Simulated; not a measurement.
# Mo2H5: what a guessed cell relaxes into, part 2 of 3

The task: take a trial cell of Mo2H5 to zero force and stress.

DFT PBE, scalar-relativistic, plane waves, PAW. Earlier steps stand in the parts before.

**4. Coarse relaxation, continued**

The end of the coarse run is made exact in the group found at a tolerance of 0.06 Å and reduced to its primitive cell.

The input, input.yaml:

```yaml
crystal:
  lattice:
    - [0.0, 2.9097522122, 2.9097522122]
    - [2.9097522122, 0.0, 2.9097522122]
    - [2.9097522122, 2.9097522122, 0.0]
  atoms:
    - { symbol: H, position: [0.3717323534, 0.8848029399, 0.3717323534] }
    - { symbol: H, position: [0.3717323534, 0.3717323534, 0.3717323534] }
    - { symbol: H, position: [0.8848029399, 0.3717323534, 0.3717323534] }
    - { symbol: H, position: [0.3717323534, 0.3717323534, 0.8848029399] }
    - { symbol: H, position: [0.5, 0.5, 0.5] }
    - { symbol: Mo, position: [0.0, 0.0, 0.0] }
    - { symbol: Mo, position: [0.75, 0.75, 0.75] }
basis:
  ecutwfc: 420
kpoints:
  mp_grid: { grid: [6, 6, 6] }
hamiltonian:
  xc: pbe
scf:
  occupations: { method: gaussian, width: 0.1 }
  lower_state_search: "off"
output:
  forces: true
  stress: true
  eigenvalues: true
relax:
  adjacent_minimum: "off"
  f_tol: 0.04
  max_steps: 70
  cell: { stress_tol: 0.4 }
```

The run is started by

```console
$ dft run input.yaml --threads 1 --pin off --max-ram 2560MiB --backend cpu --events-out ev --progress --plain --runs-dir out
```

What it wrote (excerpt; [...] marks lines left out):

```text
Warning: RAYON_NUM_THREADS=1 ignored (pool sized by the plan → 1); use --threads N
[...]
Pseudopotentials: kind: paw
Pseudopotential: H, paw, valence charge 1, recommended cutoff 420 eV (normal), H.paw
Pseudopotential: Mo, paw, valence charge 14, recommended cutoff 420 eV (normal), Mo.paw
Functional definition: PBE
[...]
Crystal: 7 atoms, lattice volume = 49.272 Å³
[...]
    - [2.9097522122, 2.9097522122, 0.0]
  atoms:
    - { symbol: H, position: [0.371732353375, 0.884802939875, 0.371732353375] }
    - { symbol: H, position: [0.371732353375, 0.371732353375, 0.371732353375] }
    - { symbol: H, position: [0.884802939875, 0.371732353375, 0.371732353375] }
    - { symbol: H, position: [0.371732353375, 0.371732353375, 0.884802939875] }
    - { symbol: H, position: [0.49999999999999994, 0.49999999999999994, 0.49999999999999994] }
    - { symbol: Mo, position: [0.0, 0.0, 0.0] }
    - { symbol: Mo, position: [0.75, 0.75, 0.75] }
```

Run time: 4.2 s. Hardware: 1 thread of Arm Neoverse V2, shared host; peak memory 0.3 GiB.

The steps of the relaxation:

```
step  energy from step 1 (eV/cell)  largest force component (eV/Å)  pressure (GPa)  volume (Å³)
   1                        0.0000                          0.0012            0.17        49.27
   2                        0.0000                          0.0012            0.17        49.27
```

Step 1 is the start. Step 2 repeats the geometry before it on a plane-wave basis chosen anew for that cell, so its energy need not be comparable with the rows above.

Lengths and angles in the start's conventional setting:

|  | before | after | change |
| --- | --- | --- | --- |
| a (Å) | 5.820 | 5.820 | 0.0 % |
| b (Å) | 5.820 | 5.820 | 0.0 % |
| c (Å) | 5.820 | 5.820 | 0.0 % |
| volume (Å³/atom) | 7.04 | 7.04 | 0.0 % |
| shortest distance (Å) | 1.293 | 1.293 | 0.0 % |
| space group (0.01 Å) | F-43m | F-43m | same |

The run keeps the 24 symmetry operations of the start, so it could not have lowered the symmetry.

**5. Spin check on a coarse mesh**

The input, input.yaml:

```yaml
crystal:
  lattice:
    - [0.0, 2.9097522122, 2.9097522122]
    - [2.9097522122, 0.0, 2.9097522122]
    - [2.9097522122, 2.9097522122, 0.0]
  atoms:
    - { symbol: H, position: [0.1151970601, 0.6282676466, 0.6282676466] }
    - { symbol: H, position: [0.6282676466, 0.1151970601, 0.6282676466] }
    - { symbol: H, position: [0.6282676466, 0.6282676466, 0.1151970601] }
    - { symbol: H, position: [0.6282676466, 0.6282676466, 0.6282676466] }
    - { symbol: H, position: [0.5, 0.5, 0.5] }
    - { symbol: Mo, position: [0.0, 0.0, 0.0], spin: 1.0 }
    - { symbol: Mo, position: [0.25, 0.25, 0.25], spin: 1.0 }
basis:
  ecutwfc: 420
kpoints:
  mp_grid: { grid: [6, 6, 6] }
hamiltonian:
  xc: pbe
scf:
  occupations: { method: gaussian, width: 0.1 }
  lower_state_search: "off"
output:
  forces: true
  stress: true
  eigenvalues: true
  populations: true
magnetization:
  spin_polarized: true
```

The run is started by

```console
$ dft run input.yaml --threads 1 --pin off --max-ram 2560MiB --backend cpu --events-out ev --progress --plain --runs-dir out
```

What it wrote (excerpt; [...] marks lines left out):

```text
[...]
SCF converged after 15 iterations
Magnetization: 0.0000 μB (16.5000 up, 16.5000 down)
Absolute magnetization: 0.0000 μB (∫|ρ↑−ρ↓|, with the PAW one-centre terms)
Spin contamination: 0.0000 ħ² per cell (⟨S²⟩ above its minimum at these occupations)
[...]
Free energy (F): -9985.177399 eV
[...]
E sigma→0 (E₀):  -9985.169976 eV
Entropy (-TS):   -0.014846 eV (-2.121 meV/atom)
Fermi energy:    14.284288 eV
[...]
  P = ⅓ Tr σ = 0.1713 GPa (1.713 kbar)
--- Band table (eV; the first three rows and the last of 32) ---
[... band rows left out ...]
[...]
--- Löwdin populations: 7 sites ---
  site symbol       q [e]    m [muB]
     0      H      1.0614     0.0000
     1      H      1.0614     0.0000
     2      H      1.0614     0.0000
     3      H      1.0614     0.0000
     4      H      0.8289    -0.0000
     5     Mo     13.8832    -0.0000
     6     Mo     13.8759     0.0000
  spilling = 0.005047 (of n_electrons = 33.000000)
```

Run time: 7 s. Hardware: 1 thread of Arm Neoverse V2, shared host; peak memory 0.31 GiB.

Site by site:

```csv
atom,Löwdin electrons
H1,1.06
H2,1.06
H3,1.06
H4,1.06
H5,0.83
Mo6,13.88
Mo7,13.88
```

The Löwdin counts miss 0.17 of the 33 electrons, which the atomic orbitals do not span, so they are no charges.

The same cell is solved with trial moments on Mo. The largest site moment that stays is 0.00 μB and the cell's total 0.00 μB. The workflow keeps spin only above 0.25 μB on a site, so the next run goes without spin.

**6. Final relaxation**

The end of the coarse run is made exact in the group found at a tolerance of 0.06 Å and reduced to its primitive cell.

The input, input.yaml:

```yaml
crystal:
  lattice:
    - [0.0, 2.9097522122, 2.9097522122]
    - [2.9097522122, 0.0, 2.9097522122]
    - [2.9097522122, 2.9097522122, 0.0]
  atoms:
    - { symbol: H, position: [0.1151970601, 0.6282676466, 0.6282676466] }
    - { symbol: H, position: [0.6282676466, 0.1151970601, 0.6282676466] }
    - { symbol: H, position: [0.6282676466, 0.6282676466, 0.1151970601] }
    - { symbol: H, position: [0.6282676466, 0.6282676466, 0.6282676466] }
    - { symbol: H, position: [0.5, 0.5, 0.5] }
    - { symbol: Mo, position: [0.0, 0.0, 0.0] }
    - { symbol: Mo, position: [0.25, 0.25, 0.25] }
basis:
  ecutwfc: 420
kpoints:
  mp_grid: { grid: [12, 12, 12] }
hamiltonian:
  xc: pbe
scf:
  occupations: { method: gaussian, width: 0.1 }
output:
  forces: true
  stress: true
  eigenvalues: true
relax:
  adjacent_minimum: "off"
  f_tol: 0.01
  max_steps: 80
  cell: { stress_tol: 0.05 }
```

The run is started by

```console
$ dft run input.yaml --threads 1 --pin off --max-ram 2560MiB --backend cpu --events-out ev --progress --plain --runs-dir out
```

What it wrote:

```text
Warning: RAYON_NUM_THREADS=1 ignored (pool sized by the plan → 1); use --threads N
Engine: dft, aarch64-unknown-linux-gnu
Pseudopotentials: kind: paw
Pseudopotential: H, paw, valence charge 1, recommended cutoff 420 eV (normal), H.paw
Pseudopotential: Mo, paw, valence charge 14, recommended cutoff 420 eV (normal), Mo.paw
Functional definition: PBE
  parameter kappa = 0.804
  parameter beta = 0.06672455060314922
  exchange = pbe_x(kappa = kappa, mu = beta*pi^2/3)
  correlation = pbe_c(beta = beta)
Crystal: 7 atoms, lattice volume = 49.272 Å³
Basis set: ecut = 420 eV, 941 PW (Γ), exchange–correlation on 60×60×60 points (8 copies of the dense FFT grid, shifted against one another)
Bands: 24, of which v1, the nominal top of the filled ones, is band 17 counted from 1 (16 counted from 0)
Symmetry: 24 space group operations
Space group: F-43m (ITA 216), of the structure as read, at distance tolerance 3.7e-5 Å
k-points: 72 of 1728 (time reversal used)
Non-local potential: H, projectors of the file, l = 0: 2, l = 1: 1
Non-local potential: Mo, projectors of the file, l = 0: 3, l = 1: 2, l = 2: 2, l = 3: 1
PAW form: soft (Blöchl's): semilocal exchange-correlation on the pseudo side does not see the compensation charge
PAW one-centre angular grid: H, 110 points (default); XC on 64 Gauss nodes
PAW one-centre angular grid: Mo, 590 points (default); XC on 64 Gauss nodes
Initial density: superposition of atomic densities (neutral atoms: chi_scale 0, normalization atom), corrected by the library's trained network
Initial wavefunctions: pseudopotential atomic-orbital guess
Functional: x = pbe(κ = 0.804, μ = 0.2195149727645171), c = pbe(β = 0.06672455060314922)
SCF iter   1: F=—  HF=-9985.195436 eV  |F-HF|=—  |Δ(HF+E_count)|=         —  Δρ=1.47e-2  dr2=1.12e-1  ethr=1.77e-3  ⟨swp⟩=5.4  Hψ=7910  notcnv=0
preconditioner: auto → Kerker (q_TF=auto, 2.552 Å⁻¹)  [metal: Δε(μ)=0.023 eV  Ē_g=6.852 eV  σ=0.100 eV  W_gap=0.13  n_scr=14 (ndim 8)  ℏωp=21.8 eV  f_vac=0.000  D(μ)=2.27/eV (n_scr^D=14)]
SCF iter   2: F=—  HF=-9985.184476 eV  |F-HF|=—  |Δ(HF+E_count)|=   1.10e-2  Δρ=8.94e-3  dr2=4.07e-2  ethr=3.40e-4  ⟨swp⟩=1.0  Hψ=2304  notcnv=0
SCF iter   3: F=—  HF=-9985.176858 eV  |F-HF|=—  |Δ(HF+E_count)|=   7.62e-3  Δρ=7.61e-4  dr2=3.19e-4  ethr=1.23e-4  ⟨swp⟩=2.0  Hψ=1874  notcnv=0
SCF iter   4: F=—  HF=-9985.176785 eV  |F-HF|=—  |Δ(HF+E_count)|=   7.28e-5  Δρ=1.44e-4  dr2=1.41e-5  ethr=9.68e-7  ⟨swp⟩=2.0  Hψ=2186  notcnv=0
SCF iter   5: F=—  HF=-9985.176783 eV  |F-HF|=—  |Δ(HF+E_count)|=   1.67e-6  Δρ=5.35e-5  dr2=1.47e-6  ethr=4.26e-8  ⟨swp⟩=2.1  Hψ=2091  notcnv=0
SCF iter   6: F=-9985.176783 eV  HF=-9985.176783 eV  |F-HF|=7.18e-9  |Δ(HF+E_count)|=   1.57e-8  Δρ=9.55e-6  dr2=4.59e-8  ethr=3.03e-10  ⟨swp⟩=7.3  Hψ=7284  notcnv=0
SCF 1 converged in 6 iterations: F = -9985.176783 eV  dr2 = 4.59e-8
relax step   1: F+E_penalty+E_count = -9985.17678304 eV  Δ(F+E_penalty+E_count) = +0.000e0 eV  max|allowed force component| = 6.381e-3 eV/Å  Δτ_max = 0.0000 Å  P = +0.289 GPa  Ω = 49.272 Å³  (6 SCF iters, dr2 threshold 1.00e-7 eV, accepted)
Crystal: 7 atoms, lattice volume = 49.508 Å³
Initial density: handed on by an earlier stage of this run
Initial wavefunctions: those handed on with the density
iter 1 solved again at ethr=6.94e-7 eV; its pass at ethr=3.10e-3 eV (dr2=2.29e-4 eV) is discarded
SCF iter   1: F=—  HF=-9985.176238 eV  |F-HF|=—  |Δ(HF+E_count)|=         —  Δρ=6.02e-4  dr2=2.27e-4  ethr=6.94e-7  ⟨swp⟩=2.1  Hψ=8020  notcnv=0
preconditioner: auto → Kerker (q_TF=auto, 2.550 Å⁻¹)  [metal: Δε(μ)=0.040 eV  Ē_g=6.813 eV  σ=0.100 eV  W_gap=0.22  n_scr=14 (ndim 8)  ℏωp=21.8 eV  f_vac=0.000  D(μ)=2.35/eV (n_scr^D=14)]
SCF iter   2: F=—  HF=-9985.176204 eV  |F-HF|=—  |Δ(HF+E_count)|=   3.34e-5  Δρ=3.66e-4  dr2=9.01e-5  ethr=6.89e-7  ⟨swp⟩=1.0  Hψ=1729  notcnv=0
SCF iter   3: F=—  HF=-9985.176178 eV  |F-HF|=—  |Δ(HF+E_count)|=   2.65e-5  Δρ=3.88e-5  dr2=1.02e-6  ethr=2.73e-7  ⟨swp⟩=2.0  Hψ=2095  notcnv=0
iter 4 did not close the SCF: its close was put off for the readings that it lacked (scf_convergence_deferred on its scf_iter line)
SCF iter   4: F=-9985.176177 eV  HF=-9985.176177 eV  |F-HF|=2.07e-9  |Δ(HF+E_count)|=   3.23e-7  Δρ=1.13e-5  dr2=4.65e-8  ethr=3.08e-9  ⟨swp⟩=2.0  Hψ=2230  notcnv=0
iter 5 did not close the SCF: its close was put off for the readings that it lacked (scf_convergence_deferred on its scf_iter line)
SCF iter   5: F=-9985.176177 eV  HF=-9985.176177 eV  |F-HF|=5.09e-10  |Δ(HF+E_count)|=   7.13e-9  Δρ=2.10e-6  dr2=2.89e-9  ethr=1.41e-10  ⟨swp⟩=1.9  Hψ=1996  notcnv=0
SCF iter   6: F=-9985.176177 eV  HF=-9985.176177 eV  |F-HF|=9.09e-12  |Δ(HF+E_count)|=  1.11e-10  Δρ=4.52e-7  dr2=6.60e-11  ethr=8.77e-12  ⟨swp⟩=1.3  Hψ=4118  notcnv=0
SCF 2 converged in 6 iterations: F = -9985.176177 eV  dr2 = 6.60e-11
relax step   2: F+E_penalty+E_count = -9985.17617730 eV  Δ(F+E_penalty+E_count) = +6.057e-4 eV  max|allowed force component| = 1.508e-2 eV/Å  Δτ_max = 0.0078 Å  P = -0.406 GPa  Ω = 49.508 Å³  energy of the carried Pulay correction = -2.835e-4 eV  (6 SCF iters, dr2 threshold 2.09e-7 eV, rejected (line search))
Crystal: 7 atoms, lattice volume = 49.363 Å³
iter 1 solved again at ethr=3.26e-7 eV; its pass at ethr=3.10e-3 eV (dr2=1.07e-4 eV) is discarded
SCF iter   1: F=—  HF=-9985.176841 eV  |F-HF|=—  |Δ(HF+E_count)|=         —  Δρ=4.06e-4  dr2=1.07e-4  ethr=3.26e-7  ⟨swp⟩=2.1  Hψ=7973  notcnv=0
preconditioner: auto → Kerker (q_TF=auto, 2.551 Å⁻¹)  [metal: Δε(μ)=0.041 eV  Ē_g=6.827 eV  σ=0.100 eV  W_gap=0.22  n_scr=14 (ndim 8)  ℏωp=21.8 eV  f_vac=0.000  D(μ)=2.34/eV (n_scr^D=14)]
SCF iter   2: F=—  HF=-9985.176825 eV  |F-HF|=—  |Δ(HF+E_count)|=   1.58e-5  Δρ=2.47e-4  dr2=4.26e-5  ethr=3.24e-7  ⟨swp⟩=1.0  Hψ=1729  notcnv=0
SCF iter   3: F=—  HF=-9985.176812 eV  |F-HF|=—  |Δ(HF+E_count)|=   1.29e-5  Δρ=2.65e-5  dr2=4.64e-7  ethr=1.29e-7  ⟨swp⟩=2.0  Hψ=2112  notcnv=0
SCF iter   4: F=—  HF=-9985.176811 eV  |F-HF|=—  |Δ(HF+E_count)|=   1.56e-6  Δρ=7.78e-6  dr2=2.22e-8  ethr=1.41e-9  ⟨swp⟩=2.0  Hψ=2236  notcnv=0
SCF iter   5: F=—  HF=-9985.176811 eV  |F-HF|=—  |Δ(HF+E_count)|=   3.04e-9  Δρ=1.42e-6  dr2=1.24e-9  ethr=6.73e-11  ⟨swp⟩=2.0  Hψ=1986  notcnv=0
SCF iter   6: F=-9985.176811 eV  HF=-9985.176811 eV  |F-HF|=1.09e-11  |Δ(HF+E_count)|=  2.18e-11  Δρ=2.78e-7  dr2=2.43e-11  ethr=1.00e-12  ⟨swp⟩=3.0  Hψ=6241  notcnv=0
SCF 3 converged in 6 iterations: F = -9985.176811 eV  dr2 = 2.43e-11
relax step   3: F+E_penalty+E_count = -9985.17681088 eV  Δ(F+E_penalty+E_count) = -2.784e-5 eV  max|allowed force component| = 2.201e-4 eV/Å  Δτ_max = 0.0025 Å  P = +0.008 GPa  Ω = 49.363 Å³  energy of the carried Pulay correction = -1.102e-4 eV  (6 SCF iters, accepted)
Initial wavefunctions: pseudopotential atomic-orbital guess (no wavefunctions were taken with the density)
iter 1 solved again at ethr=2.86e-8 eV; its pass at ethr=3.10e-3 eV (dr2=9.44e-6 eV) is discarded
SCF iter   1: F=—  HF=-9985.176890 eV  |F-HF|=—  |Δ(HF+E_count)|=         —  Δρ=4.37e-6  dr2=1.21e-9  ethr=2.86e-8  ⟨swp⟩=3.0  Hψ=11715  notcnv=0
preconditioner: auto → Kerker (q_TF=auto, 2.551 Å⁻¹)  [metal: Δε(μ)=0.040 eV  Ē_g=6.828 eV  σ=0.100 eV  W_gap=0.22  n_scr=14 (ndim 8)  ℏωp=21.8 eV  f_vac=0.000  D(μ)=2.34/eV (n_scr^D=14)]
SCF iter   2: F=—  HF=-9985.176889 eV  |F-HF|=—  |Δ(HF+E_count)|=   4.91e-7  Δρ=2.37e-6  dr2=3.68e-10  ethr=3.66e-12  ⟨swp⟩=3.0  Hψ=3395  notcnv=0
iter 3 did not close the SCF: its close was put off for the readings that it lacked (scf_convergence_deferred on its scf_iter line)
SCF iter   3: F=-9985.176889 eV  HF=-9985.176889 eV  |F-HF|=3.64e-12  |Δ(HF+E_count)|=   1.41e-9  Δρ=1.15e-7  dr2=4.68e-12  ethr=1.11e-12  ⟨swp⟩=2.0  Hψ=2297  notcnv=0
iter 4 did not close the SCF: its close was put off for the readings that it lacked (scf_convergence_deferred on its scf_iter line)
SCF iter   4: F=-9985.176889 eV  HF=-9985.176889 eV  |F-HF|=1.82e-12  |Δ(HF+E_count)|=  1.82e-12  Δρ=6.21e-8  dr2=1.23e-12  ethr=1.00e-12  ⟨swp⟩=1.0  Hψ=1728  notcnv=0
iter 5 did not close the SCF: its close was put off for the readings that it lacked (scf_convergence_deferred on its scf_iter line)
SCF iter   5: F=-9985.176889 eV  HF=-9985.176889 eV  |F-HF|=0.00e0  |Δ(HF+E_count)|=  1.82e-12  Δρ=1.09e-8  dr2=2.79e-14  ethr=1.00e-12  ⟨swp⟩=1.0  Hψ=1728  notcnv=0
iter 6 did not close the SCF: its close was put off for the readings that it lacked (scf_convergence_deferred on its scf_iter line)
SCF iter   6: F=-9985.176889 eV  HF=-9985.176889 eV  |F-HF|=1.82e-12  |Δ(HF+E_count)|=  1.82e-12  Δρ=2.67e-9  dr2=2.15e-15  ethr=1.00e-12  ⟨swp⟩=1.0  Hψ=1728  notcnv=0
SCF iter   7: F=-9985.176889 eV  HF=-9985.176889 eV  |F-HF|=1.82e-12  |Δ(HF+E_count)|=    0.00e0  Δρ=7.02e-10  dr2=2.53e-16  ethr=1.00e-12  ⟨swp⟩=1.0  Hψ=3744  notcnv=0
SCF 4 converged in 7 iterations: F = -9985.176889 eV  dr2 = 2.53e-16
relax step   4: F+E_penalty+E_count = -9985.17688921 eV  Δ(F+E_penalty+E_count) = -7.833e-5 eV  max|allowed force component| = 2.242e-4 eV/Å  Δτ_max = 0.0000 Å  P = +0.009 GPa  Ω = 49.363 Å³  stress off target by 9.23e-3 GPa  SCF on the basis re-selected at this cell (its energy is not comparable with the rows above)  (7 SCF iters)
basis re-selected at this cell: Δ(F+E_penalty+E_count) = -7.833e-5 eV, ΔP = +0.001 GPa vs the last step (what re-selecting the basis moved, of the pressure what is left beyond the Pulay correction that the steps carried, after the strain that the cell walked since its last selection, with what the two solves' SCF thresholds leave and, on support functions, any second-order correction that the steps lacked; it is no measure of the basis error at this ecutwfc). This SCF's stress stands 9.23e-3 GPa from its target on what of the cell is left free (relax.cell.stress_tol is 5.00e-2 GPa) and its largest allowed force component is 2.24e-4 eV/Å (relax.f_tol is 1.00e-2 eV/Å): within both
SCF converged after 7 iterations
Free energy (F): -9985.176889 eV
Harris-Foulkes:  -9985.176889 eV  (|F-HF|=1.82e-12)
Internal energy: -9985.165190 eV  (E = F + TS)
E sigma→0 (E₀):  -9985.171040 eV
Entropy (-TS):   -0.011699 eV (-1.671 meV/atom)
Fermi energy:    14.206045 eV
--- Per-component energies (eV) ---
  E_band       = -252.837317
  E_kinetic    = 949.896291
  E_local      = -2256.658437  (includes V_loc(G=0)·N_el)
  E_nonlocal   = 297.178434
  E_hartree    = 782.083346
  E_xc         = -410.279441
  E_vxc        = -514.340101  (∫ρ·V_xc dr)
  E_paw        = -6406.505352  (= ΣΔE_a)
  E_vpaw       = -293.075748  (= ΣTr[D̂ρ^β])
  E_aug_tail   = -0.004448  (compensation charges beyond the density's cutoff)
  E_ewald      = -2940.875585
  E_smearing   = -0.011699  (= −TS)
  E_closure    = 0.000000  (closes the sum)
  Σ components = -9985.176889   (vs F -9985.176889, Δ=0.00e0)
--- Forces (eV/Å), atoms counted from 1 ---
  atom   1  H      0.00022420    -0.00022420    -0.00022420
  atom   2  H     -0.00022420     0.00022420    -0.00022420
  atom   3  H     -0.00022420    -0.00022420     0.00022420
  atom   4  H      0.00022420     0.00022420     0.00022420
  atom   5  H     -0.00000000     0.00000000    -0.00000000
  atom   6  Mo    -0.00000000     0.00000000     0.00000000
  atom   7  Mo     0.00000000    -0.00000000     0.00000000
  max |Σ_I F_I| component: 7.48e-17 eV/Å
--- Stress (GPa, compression-positive) ---
        0.009228       0.000000       0.000000
        0.000000       0.009228      -0.000000
        0.000000      -0.000000       0.009228
  P = ⅓ Tr σ = 0.0092 GPa (0.092 kbar)
--- Band table (eV; the first three rows and the last of 72) ---
  k-point 0: bands = ["-46.5808", "-46.0429", "-20.9517", "-20.9517", "-20.9517", "-20.0306", "-20.0306", "-20.0306", "2.3390", "10.5575", "10.5575", "10.5575", "11.2306", "11.2306", "14.0212", "14.0249", "14.0249", "14.0249", "16.0297", "16.0297", "16.0297", "17.6987", "17.6987", "20.2336"]
  k-point 1: bands = ["-46.5741", "-46.0499", "-20.9599", "-20.9599", "-20.9518", "-20.0318", "-20.0219", "-20.0219", "2.4253", "10.2968", "10.2968", "10.3552", "11.5998", "11.5998", "13.3280", "13.9013", "13.9013", "14.3778", "16.1502", "16.1502", "16.5996", "17.6790", "17.6790", "20.4804"]
  k-point 2: bands = ["-46.5550", "-46.0700", "-20.9818", "-20.9818", "-20.9527", "-20.0343", "-19.9987", "-19.9987", "2.6726", "9.8045", "9.9662", "9.9662", "12.2006", "12.2006", "12.5370", "13.6550", "13.6550", "14.8466", "16.4388", "16.4388", "17.5432", "17.6148", "17.6148", "20.8494"]
  k-point 71: bands = ["-46.3304", "-46.2999", "-21.1827", "-21.1814", "-20.5108", "-20.4775", "-19.7982", "-19.7980", "4.3093", "6.7511", "10.4594", "10.4779", "12.2711", "12.2979", "12.5483", "12.7905", "14.7559", "15.3053", "16.1032", "16.1057", "16.9768", "17.2998", "20.4280", "20.4398"]
--- Relaxed structure (3 steps of the walk, 2 accepted, 1 SCFs on fresh bases) ---
  F+E_penalty+E_count = -9985.17688921 eV   max|allowed force component| = 2.242e-4 eV/Å   (the final SCF, on the basis selected at the relaxed cell)
  cell:  # Å, volume = 49.3634 Å³
    - [-8.832309920302416e-34, 2.9115552278037926, 2.9115552278037926]
    - [2.9115552278037926, -1.9532591189383152e-33, 2.9115552278037926]
    - [2.9115552278037926, 2.9115552278037926, -2.2419636944740594e-33]
  atoms:
    - { symbol: H, position: [0.11593714920581155, 0.6280209502647295, 0.6280209502647295] }
    - { symbol: H, position: [0.6280209502647295, 0.11593714920581155, 0.6280209502647295] }
    - { symbol: H, position: [0.6280209502647295, 0.6280209502647295, 0.11593714920581155] }
    - { symbol: H, position: [0.6280209502647295, 0.6280209502647295, 0.6280209502647295] }
    - { symbol: H, position: [0.5, 0.5, 0.5] }
    - { symbol: Mo, position: [1.2870548259863616e-17, 1.2902486242209615e-17, 1.2891840248094282e-17] }
    - { symbol: Mo, position: [0.25, 0.25, 0.25] }
```

Run time: 32 s. Hardware: 1 thread of Arm Neoverse V2, shared host; peak memory 0.38 GiB.

The steps of the relaxation:

```
step  energy from step 1 (eV/cell)  largest force component (eV/Å)  pressure (GPa)  volume (Å³)
   1                        0.0000                          0.0064            0.29        49.27
   2                        0.0006                          0.0151           -0.41        49.51
   3                        0.0000                          0.0002            0.01        49.36
   4                       -0.0001                          0.0002            0.01        49.36
```

Step 1 is the start. Step 4 repeats the geometry before it on a plane-wave basis chosen anew for that cell, so its energy need not be comparable with the rows above. Step 2 was tried and not accepted.

Lengths and angles in the start's conventional setting:

|  | before | after | change |
| --- | --- | --- | --- |
| a (Å) | 5.820 | 5.823 | +0.1 % |
| b (Å) | 5.820 | 5.823 | +0.1 % |
| c (Å) | 5.820 | 5.823 | +0.1 % |
| volume (Å³/atom) | 7.04 | 7.05 | +0.2 % |
| shortest distance (Å) | 1.293 | 1.291 | -0.1 % |
| space group (0.01 Å) | F-43m | F-43m | same |

Forces and stress were held to the start's 24 operations: a distortion of lower symmetry was not tested.

(Continued in part 3 of 3.)
